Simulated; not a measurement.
# HfZr3Te8: the cost of one run

Method: DFT PBE, scalar-relativistic, plane waves, PAW.

## (1) The system as given

It takes space group P2/m (No. 10, monoclinic). The conventional cell has a = 6.889 Å, b = 7.943 Å, c = 7.078 Å, α = 90.00°, β = 90.01°, γ = 90.00°. Zr (site symmetry 2) has 6 Te at 2.91 to 2.92 Å in its first shell of neighbours. Zr (site symmetry 2/m) is surrounded by 6 Te at 2.92 Å. Hf (site symmetry 2/m) has 6 Te at 2.90 Å in its first shell of neighbours. Te (site symmetry m) is surrounded by 3 Zr at 2.91 to 2.92 Å. Te (site symmetry 1) is surrounded by 1 Hf at 2.90 Å and 2 Zr at 2.92 Å. Around Te (site symmetry m) lie 1 Hf at 2.90 Å and 2 Zr at 2.92 Å.

Structure file:

```xyz
12
Lattice="6.8890 0.0000 0.0000 0.0000 7.9435 0.0000 -0.0018 0.0000 7.0778" Properties=species:S:1:pos:R:3 pbc="T T T"
Zr    0.0000    1.9892    0.0000
Zr    0.0000    5.9543    0.0000
Zr    3.4445    3.9717    0.0000
Hf    3.4445    0.0000    0.0000
Te    1.1487    3.9717    1.8001
Te    4.5874    1.9739    1.7905
Te    1.1653    0.0000    1.7889
Te    4.5874    5.9696    1.7905
Te    2.2998    1.9739    5.2873
Te    5.7219    0.0000    5.2888
Te    2.2998    5.9696    5.2873
Te    5.7385    3.9717    5.2777
```

The cell was relaxed beforehand at this level, from a generated guess; it needn't be the stable form of this composition. At a tolerance of 0.05 Å it has space group P2/m (No. 10); it has 32.28 Å³/atom, an uncorrected energy of -0.88 eV/atom over the elements.

## (2) Electronic structure at the relaxed geometry

File input.yaml:

```yaml
crystal:
  lattice:
    - [6.8890257, 0.0, 0.0]
    - [0.0, 7.9434951, 0.0]
    - [-0.0018447, 0.0, 7.077761]
  atoms:
    - { symbol: Zr, position: [0.0, 0.250415, 0.0] }
    - { symbol: Zr, position: [0.0, 0.749585, 0.0] }
    - { symbol: Zr, position: [0.5, 0.5, 0.0] }
    - { symbol: Hf, position: [0.5, 0.0, 0.0] }
    - { symbol: Te, position: [0.166813, 0.5, 0.254328] }
    - { symbol: Te, position: [0.665969, 0.248489, 0.252974] }
    - { symbol: Te, position: [0.169219, 0.0, 0.252756] }
    - { symbol: Te, position: [0.665969, 0.751511, 0.252974] }
    - { symbol: Te, position: [0.334031, 0.248489, 0.747026] }
    - { symbol: Te, position: [0.830781, 0.0, 0.747244] }
    - { symbol: Te, position: [0.334031, 0.751511, 0.747026] }
    - { symbol: Te, position: [0.833187, 0.5, 0.745672] }
basis:
  ecutwfc: 420
kpoints:
  mp_grid: { grid: [6, 6, 6] }
  band_path:
    path:
      - [0.0, 0.0, 0.0]
      - [0.0, 0.5, 0.0]
      - [0.0, 0.5, 0.5]
      - [0.0, 0.0, 0.5]
      - [0.0, 0.0, 0.0]
      - [-0.5, 0.0, 0.5]
      - [-0.5, 0.5, 0.5]
      - [0.0, 0.5, 0.0]
      - [-0.5, 0.5, 0.0]
      - [-0.5, 0.0, 0.0]
      - [0.0, 0.0, 0.0]
    npoints: 10
hamiltonian:
  xc: pbe
scf:
  occupations: { method: gaussian, width: 0.1 }
  n_extra_bands: 30
output:
  forces: true
  stress: true
  eigenvalues: true
  populations: true
  dos: { projected: true, de: 0.02, nscf_kmesh: { grid: [8, 8, 8] } }
  bader: false
  write_density: true
  write_potential: true
  elf: true
  volumetric_format: npy
```

Run with:

```
> dft run input.yaml --threads 4 --pin off --max-ram 8192MiB --backend cpu --events-out ev --progress --plain --runs-dir out
```

Q: Estimate wall time and peak memory on 4 threads of Intel Xeon Platinum 8375C at 2.90GHz (Ice Lake), shared host.

About 2.7 min, with a peak of 5 GiB.
